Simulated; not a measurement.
# CaB2C6: a trial structure relaxed, part 2 of 3

Aim: relax CaB2C6 from this start, Ti6Si2B type (P-62m, No. 189), and see where it ends.

DFT PBE, scalar-relativistic, plane waves, PAW. Earlier steps stand in the parts before.

**3. Coarse relaxation**

input.yaml reads:

```yaml
crystal:
  lattice:
    - [6.3003355921, 0.0, 0.0]
    - [-3.1501677961, 5.4562506751, 0.0]
    - [0.0, 0.0, 3.0917732114]
  atoms:
    - { symbol: Ca, position: [0.0, 0.0, 0.0] }
    - { symbol: B, position: [0.3333333333, 0.6666666667, 0.5] }
    - { symbol: B, position: [0.6666666667, 0.3333333333, 0.5] }
    - { symbol: C, position: [0.5996, 0.0, 0.0] }
    - { symbol: C, position: [0.4004, 0.4004, 0.0] }
    - { symbol: C, position: [0.0, 0.5996, 0.0] }
    - { symbol: C, position: [0.2418, 0.0, 0.5], spin: 0.32 }
    - { symbol: C, position: [0.7582, 0.7582, 0.5], spin: 0.32 }
    - { symbol: C, position: [0.0, 0.2418, 0.5], spin: 0.32 }
basis:
  ecutwfc: 420
kpoints:
  mp_grid: { grid: [3, 3, 6] }
hamiltonian:
  xc: pbe
scf:
  occupations: { method: gaussian, width: 0.1 }
  lower_state_search: "off"
output:
  forces: true
  stress: true
  eigenvalues: true
  populations: true
magnetization:
  spin_polarized: true
relax:
  adjacent_minimum: "off"
  f_tol: 0.04
  max_steps: 70
  cell: { stress_tol: 0.4 }
```

The run is started by

```bash
$ dft run input.yaml --threads 1 --pin off --max-ram 2560MiB --backend cpu --events-out ev --progress --plain --runs-dir out
```

Standard output:

```text
Warning: RAYON_NUM_THREADS=1 ignored (pool sized by the plan → 1); use --threads N
Engine: dft, aarch64-unknown-linux-gnu
Pseudopotentials: kind: paw
Pseudopotential: Ca, paw, valence charge 10, recommended cutoff 420 eV (normal), Ca.paw
Pseudopotential: B, paw, valence charge 3, recommended cutoff 420 eV (normal), B.paw
Pseudopotential: C, paw, valence charge 4, recommended cutoff 420 eV (normal), C.paw
Functional definition: PBE
  parameter kappa = 0.804
  parameter beta = 0.06672455060314922
  exchange = pbe_x(kappa = kappa, mu = beta*pi^2/3)
  correlation = pbe_c(beta = beta)
Crystal: 9 atoms, lattice volume = 106.283 Å³
Basis set: ecut = 420 eV, 2075 PW (Γ), exchange–correlation on 90×90×48 points (8 copies of the dense FFT grid, shifted against one another)
Bands: 30, of which v1, the nominal top of the filled ones, is band 20 counted from 1 (19 counted from 0)
Symmetry: 12 space group operations
Space group: P-62m (ITA 189), of the structure as read, at distance tolerance 4.7e-5 Å
Magnetic group: BNS 189.221 (UNI 1451), of the structure as read, at distance tolerance 4.7e-5 Å
k-points: 12 of 54 (time reversal used)
Non-local potential: Ca, projectors of the file, l = 0: 3, l = 1: 2, l = 2: 2
Non-local potential: B, projectors of the file, l = 0: 2, l = 1: 2, l = 2: 1
Non-local potential: C, projectors of the file, l = 0: 2, l = 1: 2, l = 2: 1
PAW form: soft (Blöchl's): semilocal exchange-correlation on the pseudo side does not see the compensation charge
PAW one-centre angular grid: Ca, 110 points (default); XC on 64 Gauss nodes
PAW one-centre angular grid: B, 110 points (default); XC on 64 Gauss nodes
PAW one-centre angular grid: C, 110 points (default); XC on 64 Gauss nodes
Starting moments: Σ|m| = 0.96 μB on 3 of 9 sites
Initial wavefunctions: pseudopotential atomic-orbital guess
Functional: x = pbe(κ = 0.804, μ = 0.2195149727645171), c = pbe(β = 0.06672455060314922)
SCF iter   1: F=—  HF=-3612.046334 eV  |F-HF|=—  |Δ(HF+E_count)|=         —  Δρ=8.11e-2 (↑7.59e-2 ↓8.11e-2)  dr2=1.03e2  dr2_m=3.23e-2  M=0.187 μB ∫|m|=0.548 μB  β_m=0.30  ethr=3.10e-3  ⟨swp⟩=9.2  Hψ=3935  notcnv=0
preconditioner: auto → Kerker (q_TF=auto, 2.318 Å⁻¹)  [metal: Δε(μ)=0.040 eV  Ē_g=7.056 eV  σ=0.100 eV  W_gap=0.22  n_scr=20 (ndim 8)  ℏωp=20.4 eV  f_vac=0.000  D(μ)=2.88/eV (n_scr^D=14)]
spin=Collinear: Kerker preconditioning applied to the charge; magnetization (m = ρ↑ − ρ↓) channel mixes plain (no charge-response kernel on spin).
SCF iter   2: F=—  HF=-3602.006927 eV  |F-HF|=—  |Δ(HF+E_count)|=    1.00e1  Δρ=3.50e-2 (↑3.44e-2 ↓3.50e-2)  dr2=2.35e1  dr2_m=1.76e-2  M=0.251 μB ∫|m|=0.430 μB  β_m=0.30  ethr=3.10e-3  ⟨swp⟩=2.8  Hψ=1615  notcnv=0  defer=68
SCF iter   3: F=—  HF=-3599.060119 eV  |F-HF|=—  |Δ(HF+E_count)|=    2.95e0  Δρ=2.16e-2 (↑2.16e-2 ↓2.08e-2)  dr2=3.60e0  dr2_m=4.92e-3  M=0.496 μB ∫|m|=0.624 μB  β_m=0.30  ethr=3.10e-3  ⟨swp⟩=3.2  Hψ=1579  notcnv=0  defer=79
SCF iter   4: F=—  HF=-3598.764815 eV  |F-HF|=—  |Δ(HF+E_count)|=   2.95e-1  Δρ=2.39e-2 (↑2.23e-2 ↓2.39e-2)  dr2=6.56e0  dr2_m=4.17e-3  M=0.368 μB ∫|m|=0.496 μB  β_m=0.30  ethr=3.10e-3  ⟨swp⟩=3.0  Hψ=1409  notcnv=0  defer=62
SCF iter   5: F=—  HF=-3598.244135 eV  |F-HF|=—  |Δ(HF+E_count)|=   5.21e-1  Δρ=6.81e-3 (↑5.23e-3 ↓6.81e-3)  dr2=1.34e-1  dr2_m=4.20e-3  M=0.534 μB ∫|m|=0.628 μB  β_m=1.00  ethr=3.10e-3  ⟨swp⟩=2.2  Hψ=1046  notcnv=0  defer=72
SCF iter   6: F=—  HF=-3598.230627 eV  |F-HF|=—  |Δ(HF+E_count)|=   1.35e-2  Δρ=4.35e-3 (↑4.35e-3 ↓4.26e-3)  dr2=1.31e-1  dr2_m=3.39e-3  M=0.652 μB ∫|m|=0.734 μB  β_m=1.00  ethr=3.35e-4  ⟨swp⟩=2.0  Hψ=911  notcnv=0  defer=69
SCF iter   7: F=—  HF=-3598.224484 eV  |F-HF|=—  |Δ(HF+E_count)|=   6.14e-3  Δρ=3.44e-3 (↑2.46e-3 ↓3.44e-3)  dr2=4.22e-2  dr2_m=2.43e-3  M=0.736 μB ∫|m|=0.842 μB  β_m=1.00  ethr=3.28e-4  ⟨swp⟩=2.2  Hψ=1042  notcnv=0  defer=69
SCF iter   8: F=—  HF=-3598.226229 eV  |F-HF|=—  |Δ(HF+E_count)|=   1.74e-3  Δρ=2.47e-3 (↑1.47e-3 ↓2.47e-3)  dr2=1.85e-2  dr2_m=1.94e-3  M=0.816 μB ∫|m|=0.957 μB  β_m=1.00  ethr=1.06e-4  ⟨swp⟩=1.2  Hψ=669  notcnv=0  defer=69
SCF iter   9: F=—  HF=-3598.228272 eV  |F-HF|=—  |Δ(HF+E_count)|=   2.04e-3  Δρ=1.30e-3 (↑1.30e-3 ↓1.28e-3)  dr2=4.53e-4  dr2_m=1.53e-3  M=0.883 μB ∫|m|=1.066 μB  β_m=1.00  ethr=4.61e-5  ⟨swp⟩=2.2  Hψ=871  notcnv=0  defer=69
SCF iter  10: F=—  HF=-3598.231167 eV  |F-HF|=—  |Δ(HF+E_count)|=   2.90e-3  Δρ=1.25e-3 (↑1.25e-3 ↓8.23e-4)  dr2=4.97e-4  dr2_m=1.01e-3  M=0.930 μB ∫|m|=1.158 μB  β_m=1.00  ethr=1.13e-6  ⟨swp⟩=2.0  Hψ=1087  notcnv=0  defer=69
SCF iter  11: F=—  HF=-3598.233126 eV  |F-HF|=—  |Δ(HF+E_count)|=   1.96e-3  Δρ=8.30e-4 (↑8.30e-4 ↓7.64e-4)  dr2=5.23e-5  dr2_m=6.05e-4  M=0.958 μB ∫|m|=1.233 μB  β_m=1.00  ethr=1.13e-6  ⟨swp⟩=2.0  Hψ=1122  notcnv=0  defer=69
SCF iter  12: F=—  HF=-3598.234505 eV  |F-HF|=—  |Δ(HF+E_count)|=   1.38e-3  Δρ=7.27e-4 (↑7.27e-4 ↓5.56e-4)  dr2=5.25e-5  dr2_m=3.92e-4  M=0.978 μB ∫|m|=1.294 μB  β_m=1.00  ethr=1.31e-7  ⟨swp⟩=2.5  Hψ=1213  notcnv=0  defer=74
SCF iter  13: F=—  HF=-3598.235463 eV  |F-HF|=—  |Δ(HF+E_count)|=   9.59e-4  Δρ=5.07e-4 (↑4.80e-4 ↓5.07e-4)  dr2=5.49e-6  dr2_m=2.36e-4  M=0.991 μB ∫|m|=1.345 μB  β_m=0.30  ethr=1.31e-7  ⟨swp⟩=2.4  Hψ=1135  notcnv=0  defer=74
Mixer restart at iter 13: flushing history
spin-set hold released at iteration 13 (site moments contracting): the magnetisation degrees of freedom join the quasi-Newton model from the next iteration; the mixer history was flushed
SCF iter  14: F=—  HF=-3598.235993 eV  |F-HF|=—  |Δ(HF+E_count)|=   5.30e-4  Δρ=4.97e-4 (↑4.97e-4 ↓4.78e-4)  dr2=2.51e-6  dr2_m=2.31e-4  M=0.994 μB ∫|m|=1.359 μB  β_m=0.48  ethr=1.37e-8  ⟨swp⟩=2.2  Hψ=1122  notcnv=0  defer=74
SCF iter  15: F=—  HF=-3598.236949 eV  |F-HF|=—  |Δ(HF+E_count)|=   9.56e-4  Δρ=4.52e-4 (↑3.38e-4 ↓4.52e-4)  dr2=4.45e-5  dr2_m=1.50e-4  M=1.006 μB ∫|m|=1.418 μB  β_m=0.82  ethr=6.28e-9  ⟨swp⟩=3.5  Hψ=1495  notcnv=0  defer=74
SCF iter  16: F=—  HF=-3598.237325 eV  |F-HF|=—  |Δ(HF+E_count)|=   3.77e-4  Δρ=4.11e-4 (↑4.11e-4 ↓1.45e-4)  dr2=1.48e-4  dr2_m=7.40e-5  M=1.016 μB ∫|m|=1.471 μB  β_m=0.70  ethr=6.28e-9  ⟨swp⟩=3.3  Hψ=1443  notcnv=0  defer=74
SCF iter  17: F=—  HF=-3598.237546 eV  |F-HF|=—  |Δ(HF+E_count)|=   2.21e-4  Δρ=1.21e-4 (↑6.94e-5 ↓1.21e-4)  dr2=6.00e-6  dr2_m=8.62e-6  M=1.023 μB ∫|m|=1.536 μB  β_m=0.87  ethr=6.28e-9  ⟨swp⟩=3.4  Hψ=1514  notcnv=0  defer=74
SCF iter  18: F=—  HF=-3598.237572 eV  |F-HF|=—  |Δ(HF+E_count)|=   2.52e-5  Δρ=4.46e-5 (↑4.46e-5 ↓3.63e-5)  dr2=5.95e-7  dr2_m=1.51e-6  M=1.024 μB ∫|m|=1.564 μB  β_m=0.93  ethr=6.28e-9  ⟨swp⟩=3.1  Hψ=1333  notcnv=0  defer=74
SCF iter  19: F=—  HF=-3598.237574 eV  |F-HF|=—  |Δ(HF+E_count)|=   2.01e-6  Δρ=2.71e-5 (↑1.93e-5 ↓2.71e-5)  dr2=2.10e-7  dr2_m=5.01e-7  M=1.023 μB ∫|m|=1.565 μB  β_m=0.97  ethr=1.49e-9  ⟨swp⟩=2.1  Hψ=1037  notcnv=0  defer=74
iter 20 did not close the SCF: its close was put off for a magnetic moment that had not settled (scf_convergence_deferred on its scf_iter line)
SCF iter  20: F=-3598.237575 eV  HF=-3598.237575 eV  |F-HF|=1.79e-9  |Δ(HF+E_count)|=   1.05e-6  Δρ=3.54e-6 (↑3.54e-6 ↓2.68e-6)  dr2=1.51e-8  dr2_m=7.10e-9  M=1.020 μB ∫|m|=1.567 μB  β_m=0.98  ethr=2.50e-10  ⟨swp⟩=10.4  Hψ=3949  notcnv=0
iter 21 did not close the SCF: its close was put off until two iterations running show no level that it waits for move by more than its bar (scf_convergence_deferred on its scf_iter line)
SCF iter  21: F=-3598.237575 eV  HF=-3598.237575 eV  |F-HF|=3.06e-10  |Δ(HF+E_count)|=   1.85e-8  Δρ=7.99e-7 (↑7.99e-7 ↓7.94e-7)  dr2=8.70e-10  dr2_m=4.55e-10  M=1.020 μB ∫|m|=1.568 μB  β_m=0.99  ethr=3.76e-11  ⟨swp⟩=1.4  Hψ=1931  notcnv=0
SCF iter  22: F=-3598.237575 eV  HF=-3598.237575 eV  |F-HF|=1.91e-11  |Δ(HF+E_count)|=   1.11e-9  Δρ=2.10e-7 (↑1.99e-7 ↓2.10e-7)  dr2=7.35e-11  dr2_m=2.70e-11  M=1.020 μB ∫|m|=1.568 μB  ethr=2.17e-12  ⟨swp⟩=1.0  Hψ=1921  notcnv=0
SCF 1 converged in 22 iterations: F = -3598.237575 eV  dr2 = 7.35e-11
relax step   1: F+E_penalty+E_count = -3598.23757464 eV  Δ(F+E_penalty+E_count) = +0.000e0 eV  max|allowed force component| = 4.943e0 eV/Å  Δτ_max = 0.0000 Å  P = -11.442 GPa  Ω = 106.283 Å³  (22 SCF iters, accepted)
[... from here on, the SCF cycles and remarks between the steps are left out, and one step in 2 is shown ...]
relax step   2: F+E_penalty+E_count = -3603.40881134 eV  Δ(F+E_penalty+E_count) = -5.171e0 eV  max|allowed force component| = 6.742e0 eV/Å  Δτ_max = 0.1948 Å  P = -17.896 GPa  Ω = 97.856 Å³  energy of the carried Pulay correction = +1.451e-2 eV  (13 SCF iters, dr2 threshold 9.00e-7 eV, accepted)
relax step   4: F+E_penalty+E_count = -3614.36290487 eV  Δ(F+E_penalty+E_count) = -5.394e0 eV  max|allowed force component| = 5.373e0 eV/Å  Δτ_max = 0.1954 Å  P = -25.075 GPa  Ω = 87.709 Å³  energy of the carried Pulay correction = +3.366e-2 eV  (10 SCF iters, dr2 threshold 9.00e-7 eV, accepted)
relax step   6: F+E_penalty+E_count = -3620.24124960 eV  Δ(F+E_penalty+E_count) = -1.705e0 eV  max|allowed force component| = 9.495e-1 eV/Å  Δτ_max = 0.1112 Å  P = -9.627 GPa  Ω = 73.993 Å³  energy of the carried Pulay correction = +6.298e-2 eV  (10 SCF iters, dr2 threshold 9.00e-7 eV, accepted)
relax step   8: F+E_penalty+E_count = -3621.07376648 eV  Δ(F+E_penalty+E_count) = -7.999e-2 eV  max|allowed force component| = 3.714e-1 eV/Å  Δτ_max = 0.0723 Å  P = +5.136 GPa  Ω = 72.139 Å³  energy of the carried Pulay correction = +6.729e-2 eV  (10 SCF iters, dr2 threshold 9.00e-7 eV, accepted)
relax step  10: F+E_penalty+E_count = -3621.12588939 eV  Δ(F+E_penalty+E_count) = -1.309e-2 eV  max|allowed force component| = 1.630e-1 eV/Å  Δτ_max = 0.0107 Å  P = -1.032 GPa  Ω = 73.384 Å³  energy of the carried Pulay correction = +6.438e-2 eV  (10 SCF iters, dr2 threshold 9.00e-7 eV, accepted)
relax step  12: F+E_penalty+E_count = -3621.13961592 eV  Δ(F+E_penalty+E_count) = -1.373e-2 eV  max|allowed force component| = 9.055e-2 eV/Å  Δτ_max = 0.0280 Å  P = +0.207 GPa  Ω = 72.820 Å³  energy of the carried Pulay correction = +6.570e-2 eV  (10 SCF iters, accepted)
relax step  14: F+E_penalty+E_count = -3621.14681015 eV  Δ(F+E_penalty+E_count) = -4.833e-3 eV  max|allowed force component| = 4.987e-2 eV/Å  Δτ_max = 0.0062 Å  P = +0.306 GPa  Ω = 72.965 Å³  energy of the carried Pulay correction = +6.536e-2 eV  (8 SCF iters, dr2 threshold 9.00e-7 eV, accepted)
relax step  16: F+E_penalty+E_count = -3621.19932634 eV  Δ(F+E_penalty+E_count) = -5.098e-2 eV  max|allowed force component| = 3.608e-1 eV/Å  Δτ_max = 0.1951 Å  P = +1.049 GPa  Ω = 74.700 Å³  energy of the carried Pulay correction = +6.136e-2 eV  (13 SCF iters, accepted)
relax step  18: F+E_penalty+E_count = -3621.57783282 eV  Δ(F+E_penalty+E_count) = -2.303e-1 eV  max|allowed force component| = 1.048e0 eV/Å  Δτ_max = 0.1958 Å  P = -2.270 GPa  Ω = 82.984 Å³  energy of the carried Pulay correction = +4.328e-2 eV  (9 SCF iters, dr2 threshold 9.00e-7 eV, accepted)
relax step  20: F+E_penalty+E_count = -3621.66193770 eV  Δ(F+E_penalty+E_count) = -8.410e-2 eV  max|allowed force component| = 4.212e-1 eV/Å  Δτ_max = 0.0532 Å  P = -0.059 GPa  Ω = 83.964 Å³  energy of the carried Pulay correction = +4.124e-2 eV  (9 SCF iters, accepted)
relax step  22: F+E_penalty+E_count = -3621.67664064 eV  Δ(F+E_penalty+E_count) = -1.085e-3 eV  max|allowed force component| = 2.151e-2 eV/Å  Δτ_max = 0.0083 Å  P = -0.180 GPa  Ω = 83.303 Å³  energy of the carried Pulay correction = +4.261e-2 eV  (7 SCF iters, dr2 threshold 9.00e-7 eV, accepted)
relax step  24: F+E_penalty+E_count = -3621.65948247 eV  Δ(F+E_penalty+E_count) = -1.173e-3 eV  max|allowed force component| = 3.006e-2 eV/Å  Δτ_max = 0.0038 Å  P = +0.103 GPa  Ω = 82.969 Å³  energy of the carried Pulay correction = +9.410e-4 eV  (7 SCF iters, dr2 threshold 4.69e-7 eV, accepted)
relax step  25: F+E_penalty+E_count = -3621.65838678 eV  Δ(F+E_penalty+E_count) = +1.096e-3 eV  max|allowed force component| = 2.988e-2 eV/Å  Δτ_max = 0.0000 Å  P = +0.094 GPa  Ω = 82.969 Å³  stress off target by 2.01e-1 GPa  SCF on the basis re-selected at this cell (its energy is not comparable with the rows above)  (3 SCF iters)
[... 1 line left out ...]
SCF converged after 3 iterations
Magnetization: 0.0000 μB (20.0000 up, 20.0000 down)
Absolute magnetization: 0.0000 μB (∫|ρ↑−ρ↓|, with the PAW one-centre terms)
Spin contamination: 0.0000 ħ² per cell (⟨S²⟩ above its minimum at these occupations)
Per-site moments (μB) at R_I (Å): [(2.3209225179300934e-7, 0.9438317481308267), (-3.9760828910870436e-7, 0.7272301353973808), (-3.9760828909076145e-7, 0.727230135397381), (3.149359839163891e-7, 0.6035810150941364), (3.1493598389797406e-7, 0.6035810150941366), (3.1493598391335163e-7, 0.6035810150941364), (2.736574301017224e-7, 0.6035810150941364), (2.7365743004857805e-7, 0.6035810150941366), (2.736574300461605e-7, 0.6035810150941364)]
Free energy (F): -3621.658387 eV
Harris-Foulkes:  -3621.658387 eV  (|F-HF|=2.21e-9)
Internal energy: -3621.645048 eV  (E = F + TS)
E sigma→0 (E₀):  -3621.651717 eV
Entropy (-TS):   -0.013339 eV (-1.482 meV/atom)
Fermi energy:    9.655978 eV
--- Per-component energies (eV) ---
  E_band       = -70.477775
  E_kinetic    = 903.050049
  E_local      = -1276.943157  (includes V_loc(G=0)·N_el)
  E_nonlocal   = 251.239622
  E_hartree    = 379.904929
  E_xc         = -486.357816
  E_vxc        = -600.432559  (∫ρ·V_xc dr)
  E_paw        = -1608.727732  (= ΣΔE_a)
  E_vpaw       = -107.201607  (= ΣTr[D̂ρ^β])
  E_aug_tail   = 0.000028  (compensation charges beyond the density's cutoff)
  E_ewald      = -1783.810971
  E_smearing   = -0.013339  (= −TS)
  E_closure    = -0.000000  (closes the sum)
  Σ components = -3621.658387   (vs F -3621.658387, Δ=0.00e0)
--- Forces (eV/Å), atoms counted from 1 ---
  atom   1  Ca    -0.00000000    -0.00000000     0.00000000
  atom   2  B     -0.00000000     0.00000000    -0.00000000
  atom   3  B      0.00000000    -0.00000000    -0.00000000
  atom   4  C      0.02988017     0.00000000    -0.00000000
  atom   5  C     -0.01494009    -0.02587699    -0.00000000
  atom   6  C     -0.01494009     0.02587699     0.00000000
  atom   7  C     -0.02324772    -0.00000000     0.00000000
  atom   8  C      0.01162386     0.02013311    -0.00000000
  atom   9  C      0.01162386    -0.02013311     0.00000000
  max |Σ_I F_I| component: 5.55e-17 eV/Å
--- Stress (GPa, compression-positive) ---
        0.200825      -0.000000       0.000000
       -0.000000       0.200825      -0.000000
        0.000000      -0.000000      -0.118884
  P = ⅓ Tr σ = 0.0943 GPa (0.943 kbar)
--- Band table (eV; the first three rows and the last of 24) ---
[... 4 lines left out ...]
--- Relaxed structure (23 steps of the walk, 21 accepted, 2 SCFs on fresh bases) ---
  F+E_penalty+E_count = -3621.65838678 eV   max|allowed force component| = 2.988e-2 eV/Å   (the final SCF, on the basis selected at the relaxed cell)
  cell:  # Å, volume = 82.9693 Å³
    - [6.102922623578168, 2.796287257442421e-11, 0.0]
    - [-3.0514613118133007, 5.285286029335488, 0.0]
    - [0.0, 0.0, 2.57223697728081]
  atoms:
    - { symbol: Ca, position: [-2.5986686834979546e-18, 2.737758488065524e-18, 0.0] }
    - { symbol: B, position: [0.33333333333333326, 0.6666666666666667, 0.49999999999999994] }
    - { symbol: B, position: [0.6666666666666667, 0.3333333333333333, 0.49999999999999994] }
    - { symbol: C, position: [0.6250850442825813, 3.0729249372174542e-18, 0.0] }
    - { symbol: C, position: [0.3749149557174185, 0.3749149557174185, 0.0] }
    - { symbol: C, position: [0.0, 0.6250850442825815, 0.0] }
    - { symbol: C, position: [0.5107455876099743, 8.247238295881955e-18, 0.49999999999999994] }
    - { symbol: C, position: [0.48925441239002554, 0.4892544123900256, 0.49999999999999994] }
    - { symbol: C, position: [-5.551115123125783e-17, 0.5107455876099745, 0.49999999999999994] }
--- Löwdin populations: 9 sites ---
  site symbol       q [e]    m [muB]
     0     Ca      8.2949     0.0000
     1      B      2.8977    -0.0000
     2      B      2.8977    -0.0000
     3      C      4.2755     0.0000
     4      C      4.2755     0.0000
     5      C      4.2755     0.0000
     6      C      4.1661     0.0000
     7      C      4.1661     0.0000
     8      C      4.1661     0.0000
  spilling = 0.014620 (of n_electrons = 40.000000)
```

Wall time 4.3 min (1 thread of Arm Neoverse V2, shared host); peak memory 0.36 GiB.

Relaxation path:

```csv
step,E - E(step 1) (eV/cell),largest force component (eV/Å),pressure (GPa),volume (Å³)
1,0.0000,4.9427,-11.44,106.28
2,-5.1712,6.7424,-17.90,97.86
3,-10.7318,6.8993,-23.23,92.92
4,-16.1253,5.3732,-25.07,87.71
5,-20.2983,2.9658,-18.92,79.59
6,-22.0037,0.9495,-9.63,73.99
7,-22.7562,0.3511,1.18,71.07
8,-22.8362,0.3714,5.14,72.14
9,-22.8752,0.3017,-1.96,73.82
10,-22.8883,0.1630,-1.03,73.38
11,-22.8669,0.3752,1.72,71.99
12,-22.9020,0.0906,0.21,72.82
13,-22.9044,0.1238,1.28,72.54
14,-22.9092,0.0499,0.31,72.96
15,-22.9108,0.0328,0.22,73.12
16,-22.9618,0.3608,1.05,74.70
17,-23.1099,0.7105,1.19,77.38
18,-23.3403,1.0484,-2.27,82.98
19,-22.8847,1.0362,-2.90,89.01
20,-23.4244,0.4212,-0.06,83.96
21,-23.4380,0.0361,-0.63,83.33
22,-23.4391,0.0215,-0.18,83.30
23,-23.4207,0.0222,-0.42,83.30
24,-23.4219,0.0301,0.10,82.97
25,-23.4208,0.0299,0.09,82.97
```

Step 1 is the start. Steps 23, 25 each repeat the geometry before them on a plane-wave basis chosen anew, so the energy can jump there without any move. Steps 11, 19 were tried and not accepted.

|  | before | after | change |
| --- | --- | --- | --- |
| a (Å) | 6.300 | 6.103 | -3.1 % |
| b (Å) | 6.300 | 6.103 | -3.1 % |
| c (Å) | 3.092 | 2.572 | -16.8 % |
| volume (Å³/atom) | 11.81 | 9.22 | -21.9 % |
| shortest distance (Å) | 2.170 | 1.463 | -32.6 % |
| space group (0.01 Å) | P-62m | P-62m | same |

Forces and stress were held to the start's 12 operations: a distortion of lower symmetry was not tested.

By site:

| atom | Löwdin electrons |
| --- | --- |
| Ca1 | 8.29 |
| B2 | 2.90 |
| B3 | 2.90 |
| C4 | 4.28 |
| C5 | 4.28 |
| C6 | 4.28 |
| C7 | 4.17 |
| C8 | 4.17 |
| C9 | 4.17 |

The Löwdin counts miss 0.59 of the 40 electrons, which the atomic orbitals do not span, so they are no charges.

(Part 2 of 3 ends here.)
